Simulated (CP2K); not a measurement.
# C2H8FNSi (SMILES N[SiH2]CCF) at AM1

Aim: energy and gradient of C2H8FNSi. 

The results are computed with CP2K 2026.2.

3 further runs of the same task are left out: 3 set aside as unsound or not needed.

**1. Starting point**

C2H8FNSi: 13 atoms, total charge 0, spin state singlet. SMILES: `N[SiH2]CCF`. The shape comes from a force field and isn't a relaxed structure. This is one conformer, not always the lowest.

Bond lengths: N1–Si2 1.685 Å, Si2–C3 1.824 Å, C3–C4 1.501 Å, C4–F5 1.327 Å, N1–H6 1.002 Å, N1–H7 1.068 Å, Si2–H8 1.502 Å, Si2–H9 1.462 Å, C3–H10 1.123 Å, C3–H11 1.121 Å, C4–H12 1.064 Å, C4–H13 1.203 Å. Some angles: N1–Si2–C3 110.5°, Si2–C3–C4 117.9°, C3–C4–F5 112.8°, N1–Si2–H8 105.7°, N1–Si2–H9 106.8°, C3–Si2–H8 110.4°, C3–Si2–H9 111.5°, Si2–N1–H6 112.9°, Si2–N1–H7 107.5°, Si2–C3–H10 110.8°.

**2. Energy and gradient at AM1**

gas.inp reads:

```
&global
    project_name gas
    run_type ENERGY_FORCE
    print_level MEDIUM
&end global

&force_eval
    method QUICKSTEP
    &dft
        &qs
            method AM1
            eps_default 1.0E-10
            &se
                &coulomb
                    cutoff [angstrom] 50
                    rc_range [angstrom] 0
                &end coulomb
                &exchange
                    cutoff [angstrom] 50
                    rc_range [angstrom] 0
                &end exchange
            &end se
        &end qs
        &poisson
            periodic NONE
            poisson_solver ANALYTIC
        &end poisson
        &scf
            scf_guess CORE
            eps_scf 1.0E-07
            max_scf 97
            added_mos 2
            &diagonalization
                algorithm STANDARD
            &end diagonalization
            &mixing
                method DIRECT_P_MIXING
                alpha 0.4
            &end mixing
        &end scf
        &print
            &moments
                periodic F
                reference COM
                max_moment 1
            &end moments
            &mo ON
                energies T
                occupation_numbers T
                ndigits 6
                &each
                    qs_scf 0
                &end each
                add_last NUMERIC
            &end mo
            &hirshfeld OFF
            &end hirshfeld
        &end print
    &end dft
    &subsys
        &cell
            abc 13.6 15.3 13.2
            periodic NONE
        &end cell
        &coord
            N     -0.436300     1.837500     1.360700
            Si    -0.623000     0.812300     0.036300
            C      0.458400    -0.647900     0.200600
            C      0.470100    -1.642800    -0.923500
            F      1.279200    -2.668900    -0.694600
            H      0.433000     2.336600     1.348200
            H     -1.127600     2.642700     1.242600
            H     -0.227100     1.623800    -1.164600
            H     -2.033700     0.431300    -0.007000
            H      0.278300    -1.168900     1.178600
            H      1.523300    -0.318900     0.319600
            H      0.677400    -1.202600    -1.869500
            H     -0.651600    -2.068900    -1.012500
        &end coord
        &topology
            &center_coordinates
            &end center_coordinates
        &end topology
    &end subsys
    &print
        &forces ON
        &end forces
    &end print
&end force_eval
```

On the command line:

```
OMP_NUM_THREADS=1 cp2k.psmp -i gas.inp > gas.out 2>&1
```

The program printed:

```text
CP2K| version string:                                       CP2K version 2026.2
[...]
 GLOBAL| Method name                                                        CP2K
[...]
 GLOBAL| Run type                                                   ENERGY_FORCE
[...]
                             - Atoms:                                         13
[...]
                             - Spherical basis functions:                     28
[...]
 Number of electrons:                                                         32
[...]
     1 P_Mix/Diag. 0.40E+00    0.0     1.99782144       -35.6240031914 -3.56E+01
[...]
    23 DIIS/Diag.  0.12E-06    0.0     0.00000009       -42.0003378148 -5.68E-14
  *** SCF run converged in    23 steps ***
  Core-core repulsion energy [eV]:                           2364.33131683158763
  Core Hamiltonian energy [eV]:                             -1829.77263173892470
  Two-electron integral energy [eV]:                        -3354.89199895174033
  Electronic energy [eV]:                                   -3507.21863121479510
  Total energy [eV]:                                        -1142.88731438320701
  Atomic reference energy [eV]:                              1139.81843155436081
  Heat of formation [kcal/mol]:                               -70.77012487220838
[...]
 SE_DIPOLE| Moment [Debye]          0.53554763      -1.92531757       0.92715649
 SE_DIPOLE| Derivative [a.u.]       0.00000000       0.00000000       0.00000000
 ENERGY| Total FORCE_EVAL ( QS ) energy [hartree]            -42.000337814787130
 FORCES| Atomic forces [hartree/bohr]
 FORCES|   Atom     x               y               z               |f|
 FORCES|      1 -1.68067362E-02  7.96073439E-02 -5.20788157E-03   8.15286306E-02
 FORCES|      2  8.13755882E-04 -2.40321830E-02 -2.65521747E-02   3.58221440E-02
 FORCES|      3  1.17550051E-02  1.24041739E-02  1.15646148E-02   2.06345339E-02
 FORCES|      4 -9.29372076E-02  1.06826001E-02  1.58824244E-02   9.48877964E-02
 FORCES|      5  4.38487859E-02 -5.46941310E-02  1.01614839E-02   7.08337472E-02
 FORCES|      6  1.95449851E-03 -1.02612458E-02  1.48318013E-02   1.81409911E-02
 FORCES|      7  2.07231418E-02 -3.63013343E-02  1.98826252E-02   4.62877334E-02
 FORCES|      8 -5.18914703E-03 -1.09430851E-02  2.71704058E-03   1.24121178E-02
 FORCES|      9 -1.26529836E-03 -2.08261627E-03 -5.76193893E-03   6.25605393E-03
 FORCES|     10 -6.41026484E-03 -2.13742511E-03 -1.66465737E-03   6.95925036E-03
 FORCES|     11  3.61237810E-03  6.38361671E-03  9.68437684E-05   7.33547658E-03
 FORCES|     12  1.12309635E-02  2.16791311E-02 -3.75410742E-02   4.47822679E-02
 FORCES|     13  2.86701252E-02  9.69515481E-03  1.59089283E-03   3.03068152E-02
[...]
```

It took 0.3 s on 1 thread of Arm Neoverse V1, shared host.

**3. Results**

Level: AM1.

```
                                 quantity           value
                             total energy    -42.00034 Eh
                            dipole moment          2.20 D
                              HOMO energy       -10.17 eV
                              LUMO energy         1.36 eV
                            HOMO–LUMO gap        11.52 eV
heat of formation at this unrelaxed shape  -70.8 kcal/mol
                 largest force on an atom      4.879 eV/Å
```

**Reading.** The largest force is 4.88 eV/Å: the shape isn't a stationary point for this species at this level.
